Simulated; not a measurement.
# GaGeO: a trial structure relaxed

The task: take a trial cell of GaGeO to zero force and stress.

Computed with an electronic-structure code (DFT PBE, scalar-relativistic, plane waves, PAW, unless a step's input says otherwise).

### 1 Starting point

It takes space group P-6m2 (No. 187, hexagonal). The conventional cell has a = 3.709 Å, b = 3.709 Å, c = 3.590 Å, α = 90.00°, β = 90.00°, γ = 120.00°. Ga (site symmetry -6m2) has 3 Ge at 2.14 Å and 6 O at 2.79 Å as nearest neighbours. Ge (site symmetry -6m2) is surrounded by 3 Ga at 2.14 Å and 6 O at 2.79 Å. O (site symmetry -6m2) is surrounded by 6 Ga at 2.79 Å and 6 Ge at 2.79 Å.

As a file:

```
Ga Ge O
1.0
     3.70852    0.00000    0.00000
    -1.85426    3.21167    0.00000
     0.00000    0.00000    3.59037
Ga Ge O
1 1 1
Direct
  0.33333 0.66667 0.00000
  0.66667 0.33333 0.00000
  0.00000 0.00000 0.50000
```

Recipe of the guess: species swapped into a database cell of TmNiAs (P-6m2, No. 187), with O on the Tm sites, Ga on the Ni sites and Ge on the As sites. Its size is a rough estimate.

### 2 The guess as it stands, on a coarse mesh

input.yaml reads:

```yaml
crystal:
  lattice:
    - [3.70851654, 0.0, 0.0]
    - [-1.85425827, 3.21166954, 0.0]
    - [0.0, 0.0, 3.59037157]
  atoms:
    - { symbol: Ga, position: [0.33333333, 0.66666667, 0.0] }
    - { symbol: Ge, position: [0.66666667, 0.33333333, 0.0] }
    - { symbol: O, position: [0.0, 0.0, 0.5] }
basis:
  ecutwfc: 420
kpoints:
  mp_grid: { grid: [6, 6, 6] }
hamiltonian:
  xc: pbe
scf:
  occupations: { method: gaussian, width: 0.1 }
  lower_state_search: "off"
output:
  forces: true
  stress: true
  eigenvalues: true
```

On the command line:

```sh
$ dft run input.yaml --threads 1 --pin off --max-ram 2560MiB --backend cpu --events-out ev --progress --plain --runs-dir out
```

Log, cut to the lines that bear on the results:

```text
[...]
SCF converged after 6 iterations
Free energy (F): -8640.588918 eV
[...]
E sigma→0 (E₀):  -8640.584962 eV
Entropy (-TS):   -0.007913 eV (-2.638 meV/atom)
Fermi energy:    9.664077 eV
[...]
--- Forces (eV/Å), atoms counted from 1 ---
  atom   1  Ga    -0.00000000     0.00000000     0.00000000
  atom   2  Ge     0.00000000    -0.00000000     0.00000000
  atom   3  O      0.00000000    -0.00000000     0.00000000
[...]
--- Stress (GPa, compression-positive) ---
       43.830129       0.000000       0.000000
        0.000000      43.830129       0.000000
        0.000000       0.000000      -2.317060
  P = ⅓ Tr σ = 28.4477 GPa (284.477 kbar)
--- Band table (eV; the first three rows and the last of 28) ---
  k-point 0: bands = ["-15.1501", "-15.0609", "-15.0609", "-15.0522", "-15.0522", "-7.5243", "-5.5357", "-5.5357", "-5.5180", "-5.3069", "-5.3069", "-0.9273", "6.4640", "7.6002", "7.6002", "10.1076", "10.1076", "12.4964", "13.0805", "15.7768", "17.0431"]
[...]
```

Wall time 1.2 s (1 thread of Intel Xeon 6975P-C (Granite Rapids), shared host); peak memory 0.38 GiB.

Read-out: pressure 28.4 GPa, largest force 0.00 eV/Å, gap on this mesh none (metal). A guess like this is first relaxed loosely on the coarse mesh.

### 3 A loose first relaxation

Edit input.yaml of step 2 so:

```diff
@@ -22 +22,6 @@
   eigenvalues: true
+relax:
+  adjacent_minimum: "off"
+  f_tol: 0.04
+  max_steps: 70
+  cell: { stress_tol: 0.4 }
```

On the command line:

```sh
$ dft run input.yaml --threads 1 --pin off --max-ram 2560MiB --backend cpu --events-out ev --progress --plain --runs-dir out
```

Log:

```text
Warning: RAYON_NUM_THREADS=1 ignored (pool sized by the plan → 1); use --threads N
Engine: dft, x86_64-unknown-linux-gnu
Pseudopotentials: kind: paw
Pseudopotential: Ga, paw, valence charge 13, recommended cutoff 420 eV (normal), Ga.paw
Pseudopotential: Ge, paw, valence charge 14, recommended cutoff 420 eV (normal), Ge.paw
Pseudopotential: O, paw, valence charge 6, recommended cutoff 420 eV (normal), O.paw
Functional definition: PBE
  parameter kappa = 0.804
  parameter beta = 0.06672455060314922
  exchange = pbe_x(kappa = kappa, mu = beta*pi^2/3)
  correlation = pbe_c(beta = beta)
Crystal: 3 atoms, lattice volume = 42.763 Å³
Basis set: ecut = 420 eV, 851 PW (Γ), exchange–correlation on 50×50×48 points (8 copies of the dense FFT grid, shifted against one another)
Bands: 21, of which v1, the nominal top of the filled ones, is band 17 counted from 1 (16 counted from 0)
Symmetry: 12 space group operations
Space group: P-6m2 (ITA 187), of the structure as read, at distance tolerance 3.5e-5 Å
k-points: 28 of 216 (time reversal used)
Non-local potential: Ga, projectors of the file, l = 0: 2, l = 1: 2, l = 2: 3, l = 3: 1
Non-local potential: Ge, projectors of the file, l = 0: 2, l = 1: 2, l = 2: 3, l = 3: 1
Non-local potential: O, projectors of the file, l = 0: 2, l = 1: 2, l = 2: 1
PAW form: soft (Blöchl's): semilocal exchange-correlation on the pseudo side does not see the compensation charge
PAW one-centre angular grid: Ga, 590 points (default); XC on 64 Gauss nodes
PAW one-centre angular grid: Ge, 590 points (default); XC on 64 Gauss nodes
PAW one-centre angular grid: O, 110 points (default); XC on 64 Gauss nodes
Initial density: superposition of atomic densities (neutral atoms: chi_scale 0, normalization atom), corrected by the library's trained network
Initial wavefunctions: pseudopotential atomic-orbital guess
Functional: x = pbe(κ = 0.804, μ = 0.2195149727645171), c = pbe(β = 0.06672455060314922)
SCF iter   1: F=—  HF=-8640.594894 eV  |F-HF|=—  |Δ(HF+E_count)|=         —  Δρ=9.62e-3  dr2=2.06e-2  ethr=1.77e-3  ⟨swp⟩=5.5  Hψ=2858  notcnv=0
preconditioner: auto → none  [insulator: Δε(μ)=0.230 eV  Ē_g=19.389 eV  σ=0.100 eV  W_gap=0.52  n_scr=8 (ndim 8)  ℏωp=32.6 eV  f_vac=0.000  D(μ)=1.39/eV (n_scr^D=8)  ε∞_Penn≈3.8]
SCF iter   2: F=—  HF=-8640.589414 eV  |F-HF|=—  |Δ(HF+E_count)|=   5.48e-3  Δρ=3.62e-3  dr2=3.18e-3  ethr=6.25e-5  ⟨swp⟩=1.1  Hψ=825  notcnv=0
SCF iter   3: F=—  HF=-8640.588945 eV  |F-HF|=—  |Δ(HF+E_count)|=   4.70e-4  Δρ=6.32e-4  dr2=1.41e-4  ethr=9.65e-6  ⟨swp⟩=2.8  Hψ=914  notcnv=0
SCF iter   4: F=—  HF=-8640.588877 eV  |F-HF|=—  |Δ(HF+E_count)|=   6.76e-5  Δρ=2.18e-4  dr2=1.79e-5  ethr=4.27e-7  ⟨swp⟩=2.0  Hψ=1017  notcnv=0
SCF iter   5: F=—  HF=-8640.588918 eV  |F-HF|=—  |Δ(HF+E_count)|=   4.06e-5  Δρ=5.76e-5  dr2=1.14e-6  ethr=5.43e-8  ⟨swp⟩=2.1  Hψ=775  notcnv=0
SCF iter   6: F=-8640.588918 eV  HF=-8640.588918 eV  |F-HF|=2.89e-8  |Δ(HF+E_count)|=   4.60e-7  Δρ=1.67e-5  dr2=5.66e-8  ethr=3.03e-10  ⟨swp⟩=7.1  Hψ=2818  notcnv=0
SCF 1 converged in 6 iterations: F = -8640.588918 eV  dr2 = 5.66e-8
relax step   1: F+E_penalty+E_count = -8640.58891815 eV  Δ(F+E_penalty+E_count) = +0.000e0 eV  max|allowed force component| = 1.604e-16 eV/Å  Δτ_max = 0.0000 Å  P = +28.448 GPa  Ω = 42.763 Å³  (6 SCF iters, dr2 threshold 1.00e-7 eV, accepted)
Crystal: 3 atoms, lattice volume = 46.589 Å³
Basis set: ecut = 420 eV, 923 PW (Γ), exchange–correlation on 50×50×48 points (8 copies of the dense FFT grid, shifted against one another)
Initial density: handed on by an earlier stage of this run
Initial wavefunctions: those handed on with the density
iter 1 solved again at ethr=4.36e-4 eV; its pass at ethr=3.10e-3 eV (dr2=1.44e-1 eV) is discarded
SCF iter   1: F=—  HF=-8641.418591 eV  |F-HF|=—  |Δ(HF+E_count)|=         —  Δρ=1.44e-2  dr2=1.44e-1  ethr=4.36e-4  ⟨swp⟩=1.0  Hψ=3692  notcnv=0
preconditioner: auto → Resta (q_TF=auto, 2.576 Å⁻¹)  ε∞=3.8  [insulator: Δε(μ)=0.167 eV  Ē_g=18.840 eV  σ=0.100 eV  W_gap=0.54  n_scr=20 (ndim 8)  ℏωp=31.3 eV  f_vac=0.000  D(μ)=1.65/eV (n_scr^D=8)  ε∞_Penn≈3.8]
SCF iter   2: F=—  HF=-8641.400095 eV  |F-HF|=—  |Δ(HF+E_count)|=   1.85e-2  Δρ=7.76e-3  dr2=4.64e-2  ethr=4.36e-4  ⟨swp⟩=1.2  Hψ=593  notcnv=0
SCF iter   3: F=—  HF=-8641.390969 eV  |F-HF|=—  |Δ(HF+E_count)|=   9.13e-3  Δρ=1.16e-3  dr2=5.66e-4  ethr=1.41e-4  ⟨swp⟩=1.9  Hψ=657  notcnv=0
SCF iter   4: F=—  HF=-8641.391137 eV  |F-HF|=—  |Δ(HF+E_count)|=   1.68e-4  Δρ=5.02e-4  dr2=8.11e-5  ethr=1.72e-6  ⟨swp⟩=2.0  Hψ=1158  notcnv=0
SCF iter   5: F=—  HF=-8641.391067 eV  |F-HF|=—  |Δ(HF+E_count)|=   7.05e-5  Δρ=2.27e-4  dr2=2.47e-5  ethr=2.46e-7  ⟨swp⟩=2.0  Hψ=963  notcnv=0
SCF iter   6: F=—  HF=-8641.391072 eV  |F-HF|=—  |Δ(HF+E_count)|=   5.18e-6  Δρ=1.23e-4  dr2=8.67e-6  ethr=7.47e-8  ⟨swp⟩=2.1  Hψ=803  notcnv=0
SCF iter   7: F=—  HF=-8641.391071 eV  |F-HF|=—  |Δ(HF+E_count)|=   7.51e-7  Δρ=5.34e-5  dr2=1.66e-6  ethr=2.63e-8  ⟨swp⟩=2.0  Hψ=723  notcnv=0
SCF iter   8: F=-8641.391071 eV  HF=-8641.391071 eV  |F-HF|=3.84e-8  |Δ(HF+E_count)|=   1.94e-7  Δρ=1.21e-5  dr2=7.31e-8  ethr=9.09e-10  ⟨swp⟩=3.8  Hψ=2593  notcnv=0
SCF 2 converged in 8 iterations: F = -8641.391071 eV  dr2 = 7.31e-8
relax step   2: F+E_penalty+E_count = -8641.39107123 eV  Δ(F+E_penalty+E_count) = -8.022e-1 eV  max|allowed force component| = 1.604e-16 eV/Å  Δτ_max = 0.0000 Å  P = +11.007 GPa  Ω = 46.589 Å³  energy of the carried Pulay correction = -7.921e-3 eV  (8 SCF iters, dr2 threshold 3.00e-7 eV, accepted)
Crystal: 3 atoms, lattice volume = 47.401 Å³
Basis set: ecut = 420 eV, 935 PW (Γ), exchange–correlation on 50×50×48 points (8 copies of the dense FFT grid, shifted against one another)
iter 1 solved again at ethr=7.04e-5 eV; its pass at ethr=3.10e-3 eV (dr2=2.32e-2 eV) is discarded
SCF iter   1: F=—  HF=-8641.677691 eV  |F-HF|=—  |Δ(HF+E_count)|=         —  Δρ=7.80e-3  dr2=2.35e-2  ethr=7.04e-5  ⟨swp⟩=2.0  Hψ=4177  notcnv=0
preconditioner: auto → none  [metal: Δε(μ)=0.047 eV  Ē_g=18.620 eV  σ=0.100 eV  W_gap=0.25  n_scr=8 (ndim 8)  ℏωp=31.0 eV  f_vac=0.000  D(μ)=3.50/eV (n_scr^D=44)]
SCF iter   2: F=—  HF=-8641.673203 eV  |F-HF|=—  |Δ(HF+E_count)|=   4.49e-3  Δρ=3.21e-3  dr2=4.34e-3  ethr=7.04e-5  ⟨swp⟩=1.4  Hψ=678  notcnv=0
SCF iter   3: F=—  HF=-8641.672971 eV  |F-HF|=—  |Δ(HF+E_count)|=   2.32e-4  Δρ=5.12e-4  dr2=8.90e-5  ethr=1.32e-5  ⟨swp⟩=2.2  Hψ=887  notcnv=0
SCF iter   4: F=—  HF=-8641.672886 eV  |F-HF|=—  |Δ(HF+E_count)|=   8.46e-5  Δρ=2.63e-4  dr2=2.45e-5  ethr=2.70e-7  ⟨swp⟩=3.1  Hψ=1162  notcnv=0
SCF iter   5: F=—  HF=-8641.672885 eV  |F-HF|=—  |Δ(HF+E_count)|=   5.61e-7  Δρ=9.68e-5  dr2=3.63e-6  ethr=7.41e-8  ⟨swp⟩=2.0  Hψ=810  notcnv=0
SCF iter   6: F=-8641.672886 eV  HF=-8641.672886 eV  |F-HF|=9.61e-8  |Δ(HF+E_count)|=   1.07e-6  Δρ=2.46e-5  dr2=2.29e-7  ethr=9.09e-10  ⟨swp⟩=5.8  Hψ=3548  notcnv=0
SCF 3 converged in 6 iterations: F = -8641.672886 eV  dr2 = 2.29e-7
relax step   3: F+E_penalty+E_count = -8641.67288633 eV  Δ(F+E_penalty+E_count) = -2.818e-1 eV  max|allowed force component| = 1.634e-16 eV/Å  Δτ_max = 0.0000 Å  P = +4.268 GPa  Ω = 47.401 Å³  energy of the carried Pulay correction = -9.419e-3 eV  (6 SCF iters, dr2 threshold 3.00e-7 eV, accepted)
[... from here on, the SCF cycles and remarks between the steps are left out ...]
relax step   4: F+E_penalty+E_count = -8641.74419804 eV  Δ(F+E_penalty+E_count) = -7.131e-2 eV  max|allowed force component| = 2.035e-16 eV/Å  Δτ_max = 0.0000 Å  P = +1.089 GPa  Ω = 47.417 Å³  energy of the carried Pulay correction = -9.371e-3 eV  (6 SCF iters, dr2 threshold 3.00e-7 eV, accepted)
relax step   5: F+E_penalty+E_count = -8641.80427322 eV  Δ(F+E_penalty+E_count) = -6.008e-2 eV  max|allowed force component| = 4.503e-16 eV/Å  Δτ_max = 0.0000 Å  P = +0.254 GPa  Ω = 46.123 Å³  energy of the carried Pulay correction = -6.710e-3 eV  (7 SCF iters, dr2 threshold 3.00e-7 eV, accepted)
relax step   6: F+E_penalty+E_count = -8641.79623372 eV  Δ(F+E_penalty+E_count) = +8.040e-3 eV  max|allowed force component| = 1.234e-16 eV/Å  Δτ_max = 0.0000 Å  P = +0.641 GPa  Ω = 44.541 Å³  energy of the carried Pulay correction = -3.378e-3 eV  (6 SCF iters, dr2 threshold 3.00e-7 eV, rejected (line search))
relax step   7: F+E_penalty+E_count = -8641.81429954 eV  Δ(F+E_penalty+E_count) = -1.003e-2 eV  max|allowed force component| = 7.401e-17 eV/Å  Δτ_max = 0.0000 Å  P = +0.044 GPa  Ω = 45.645 Å³  energy of the carried Pulay correction = -5.708e-3 eV  (8 SCF iters, accepted)
relax step   8: F+E_penalty+E_count = -8641.88567085 eV  Δ(F+E_penalty+E_count) = -7.137e-2 eV  max|allowed force component| = 8.018e-17 eV/Å  Δτ_max = 0.0000 Å  P = +2.026 GPa  Ω = 45.645 Å³  stress off target by 3.08e0 GPa  SCF on the basis re-selected at this cell (its energy is not comparable with the rows above)  (7 SCF iters)
relax step   9: F+E_penalty+E_count = -8641.89303077 eV  Δ(F+E_penalty+E_count) = -7.360e-3 eV  max|allowed force component| = 1.850e-16 eV/Å  Δτ_max = 0.0000 Å  P = +1.278 GPa  Ω = 45.770 Å³  energy of the carried Pulay correction = -1.390e-4 eV  (6 SCF iters, dr2 threshold 3.00e-7 eV, accepted)
relax step  10: F+E_penalty+E_count = -8641.89420625 eV  Δ(F+E_penalty+E_count) = -1.175e-3 eV  max|allowed force component| = 1.480e-16 eV/Å  Δτ_max = 0.0000 Å  P = -0.119 GPa  Ω = 46.565 Å³  energy of the carried Pulay correction = -1.831e-3 eV  (6 SCF iters, dr2 threshold 3.00e-7 eV, accepted)
Basis set: ecut = 420 eV, 915 PW (Γ), exchange–correlation on 60×60×40 points (8 copies of the dense FFT grid, shifted against one another)
iter 1 solved again at ethr=1.70e-7 eV; its pass at ethr=3.10e-3 eV (dr2=5.60e-5 eV) is discarded
SCF iter   1: F=—  HF=-8641.894154 eV  |F-HF|=—  |Δ(HF+E_count)|=         —  Δρ=8.32e-4  dr2=8.82e-6  ethr=1.70e-7  ⟨swp⟩=2.9  Hψ=3870  notcnv=0
preconditioner: auto → none  [insulator: Δε(μ)=0.103 eV  Ē_g=18.431 eV  σ=0.100 eV  W_gap=0.53  n_scr=8 (ndim 8)  ℏωp=31.3 eV  f_vac=0.000  D(μ)=2.19/eV (n_scr^D=20)  ε∞_Penn≈3.9]
SCF iter   2: F=—  HF=-8641.895592 eV  |F-HF|=—  |Δ(HF+E_count)|=   1.44e-3  Δρ=4.14e-4  dr2=1.86e-6  ethr=2.67e-8  ⟨swp⟩=2.1  Hψ=721  notcnv=0
SCF iter   3: F=—  HF=-8641.896056 eV  |F-HF|=—  |Δ(HF+E_count)|=   4.64e-4  Δρ=3.44e-5  dr2=3.36e-8  ethr=5.62e-9  ⟨swp⟩=2.0  Hψ=722  notcnv=0
SCF iter   4: F=—  HF=-8641.896059 eV  |F-HF|=—  |Δ(HF+E_count)|=   3.07e-6  Δρ=3.13e-6  dr2=3.31e-9  ethr=1.02e-10  ⟨swp⟩=2.0  Hψ=1053  notcnv=0
iter 5 did not close the SCF: its close was put off for the readings that it lacked (scf_convergence_deferred on its scf_iter line)
SCF iter   5: F=-8641.896059 eV  HF=-8641.896059 eV  |F-HF|=2.73e-10  |Δ(HF+E_count)|=   1.16e-9  Δρ=1.20e-6  dr2=6.41e-10  ethr=1.00e-11  ⟨swp⟩=2.4  Hψ=1018  notcnv=0
SCF iter   6: F=-8641.896059 eV  HF=-8641.896059 eV  |F-HF|=1.27e-11  |Δ(HF+E_count)|=  1.58e-10  Δρ=2.15e-7  dr2=1.43e-11  ethr=1.94e-12  ⟨swp⟩=2.1  Hψ=1920  notcnv=0
SCF 11 converged in 6 iterations: F = -8641.896059 eV  dr2 = 1.43e-11
relax step  11: F+E_penalty+E_count = -8641.89605897 eV  Δ(F+E_penalty+E_count) = -1.853e-3 eV  max|allowed force component| = 1.604e-16 eV/Å  Δτ_max = 0.0000 Å  P = -0.119 GPa  Ω = 46.565 Å³  stress off target by 1.35e-1 GPa  SCF on the basis re-selected at this cell (its energy is not comparable with the rows above)  (6 SCF iters)
basis re-selected at this cell: Δ(F+E_penalty+E_count) = -1.853e-3 eV, ΔP = -0.001 GPa vs the last step (what re-selecting the basis moved, of the pressure what is left beyond the Pulay correction that the steps carried, after the strain that the cell walked since its last selection, with what the two solves' SCF thresholds leave and, on support functions, any second-order correction that the steps lacked; it is no measure of the basis error at this ecutwfc). The dense FFT grid was sized anew with the basis: this SCF ran on 30×30×20 points, the steps before it on 30×30×24, so part of this shift can come from that change (see relax.cell in the input reference). This SCF's stress stands 1.35e-1 GPa from its target on what of the cell is left free (relax.cell.stress_tol is 4.00e-1 GPa) and its largest allowed force component is 1.60e-16 eV/Å (relax.f_tol is 4.00e-2 eV/Å): within both
SCF converged after 6 iterations
Free energy (F): -8641.896059 eV
Harris-Foulkes:  -8641.896059 eV  (|F-HF|=1.27e-11)
Internal energy: -8641.885111 eV  (E = F + TS)
E sigma→0 (E₀):  -8641.890585 eV
Entropy (-TS):   -0.010948 eV (-3.649 meV/atom)
Fermi energy:    8.735881 eV
--- Per-component energies (eV) ---
  E_band       = -183.597384
  E_kinetic    = 393.896367
  E_local      = -4300.481811  (includes V_loc(G=0)·N_el)
  E_nonlocal   = 885.679124
  E_hartree    = 1898.328456
  E_xc         = -217.131464
  E_vxc        = -214.519750  (∫ρ·V_xc dr)
  E_paw        = -4157.813827  (= ΣΔE_a)
  E_vpaw       = -744.830826  (= ΣTr[D̂ρ^β])
  E_aug_tail   = 0.002497  (compensation charges beyond the density's cutoff)
  E_ewald      = -3144.364453
  E_smearing   = -0.010948  (= −TS)
  E_closure    = 0.000000  (closes the sum)
  Σ components = -8641.896059   (vs F -8641.896059, Δ=0.00e0)
--- Forces (eV/Å), atoms counted from 1 ---
  atom   1  Ga    -0.00000000    -0.00000000     0.00000000
  atom   2  Ge    -0.00000000     0.00000000     0.00000000
  atom   3  O      0.00000000     0.00000000     0.00000000
  max |Σ_I F_I| component: 1.48e-16 eV/Å
--- Stress (GPa, compression-positive) ---
       -0.134882      -0.000000       0.000000
       -0.000000      -0.134882       0.000000
        0.000000       0.000000      -0.088546
  P = ⅓ Tr σ = -0.1194 GPa (-1.194 kbar)
--- Band table (eV; the first three rows and the last of 28) ---
  k-point 0: bands = ["-16.1188", "-16.0402", "-16.0402", "-16.0282", "-16.0282", "-8.1591", "-6.2943", "-6.1697", "-6.1697", "-6.0767", "-6.0767", "-1.4540", "6.0259", "6.0259", "7.2914", "7.6769", "7.6769", "7.8114", "14.1957", "15.4205", "15.4205"]
  k-point 1: bands = ["-16.0975", "-16.0392", "-16.0392", "-16.0357", "-16.0357", "-8.0225", "-6.2488", "-6.1649", "-6.1649", "-6.0988", "-6.0988", "-1.2214", "6.2189", "6.2189", "7.1619", "7.7536", "8.0397", "8.0397", "11.2962", "15.2080", "15.2080"]
  k-point 2: bands = ["-16.0549", "-16.0506", "-16.0506", "-16.0373", "-16.0373", "-7.7288", "-6.1640", "-6.1555", "-6.1555", "-6.1422", "-6.1422", "-0.6392", "5.9960", "6.6508", "6.6508", "8.2828", "8.9392", "8.9392", "9.1508", "14.5272", "14.6858"]
  k-point 27: bands = ["-16.0605", "-16.0591", "-16.0373", "-16.0368", "-16.0301", "-7.5196", "-6.1804", "-6.1633", "-6.1189", "-6.1023", "-6.0802", "1.8362", "3.9611", "4.5663", "4.8767", "5.4072", "9.2521", "10.0193", "10.2344", "15.7962", "15.8090"]
--- Relaxed structure (9 steps of the walk, 8 accepted, 2 SCFs on fresh bases) ---
  F+E_penalty+E_count = -8641.89605897 eV   max|allowed force component| = 1.604e-16 eV/Å   (the final SCF, on the basis selected at the relaxed cell)
  cell:  # Å, volume = 46.5646 Å³
    - [4.242459681451629, 5.4465222499014785e-33, 0.0]
    - [-2.1212298407258143, 3.674077858668348, 0.0]
    - [0.0, 0.0, 2.9873730713661497]
  atoms:
    - { symbol: Ga, position: [0.33333333333333326, 0.6666666666666665, 0.0] }
    - { symbol: Ge, position: [0.6666666666666666, 0.33333333333333326, 0.0] }
    - { symbol: O, position: [-4.969880015826955e-34, -6.396440388240116e-34, 0.49999999999999994] }
```

It took 18 s on 1 thread of Intel Xeon 6975P-C (Granite Rapids), shared host; peak memory 0.39 GiB.

Step by step:

```csv
step,E - E(step 1) (eV/cell),largest force component (eV/Å),pressure (GPa),volume (Å³)
1,0.0000,0.0000,28.45,42.76
2,-0.8022,0.0000,11.01,46.59
3,-1.0840,0.0000,4.27,47.40
4,-1.1553,0.0000,1.09,47.42
5,-1.2154,0.0000,0.25,46.12
6,-1.2073,0.0000,0.64,44.54
7,-1.2254,0.0000,0.04,45.64
8,-1.2968,0.0000,2.03,45.64
9,-1.3041,0.0000,1.28,45.77
10,-1.3053,0.0000,-0.12,46.56
11,-1.3071,0.0000,-0.12,46.56
```

Step 1 is the start. Steps 8, 11 each repeat the geometry before them on a plane-wave basis chosen anew, so the energy can jump there without any move. Step 6 was tried and not accepted.

|  | before | after | change |
| --- | --- | --- | --- |
| a (Å) | 3.709 | 4.242 | +14.4 % |
| b (Å) | 3.709 | 4.242 | +14.4 % |
| c (Å) | 3.590 | 2.987 | -16.8 % |
| volume (Å³/atom) | 14.25 | 15.52 | +8.9 % |
| shortest distance (Å) | 2.141 | 2.449 | +14.4 % |
| space group (0.01 Å) | P-6m2 | P-6m2 | same |

The run keeps the 12 symmetry operations of the start, so it could not have lowered the symmetry.

(Part 1 of 3 ends here.)
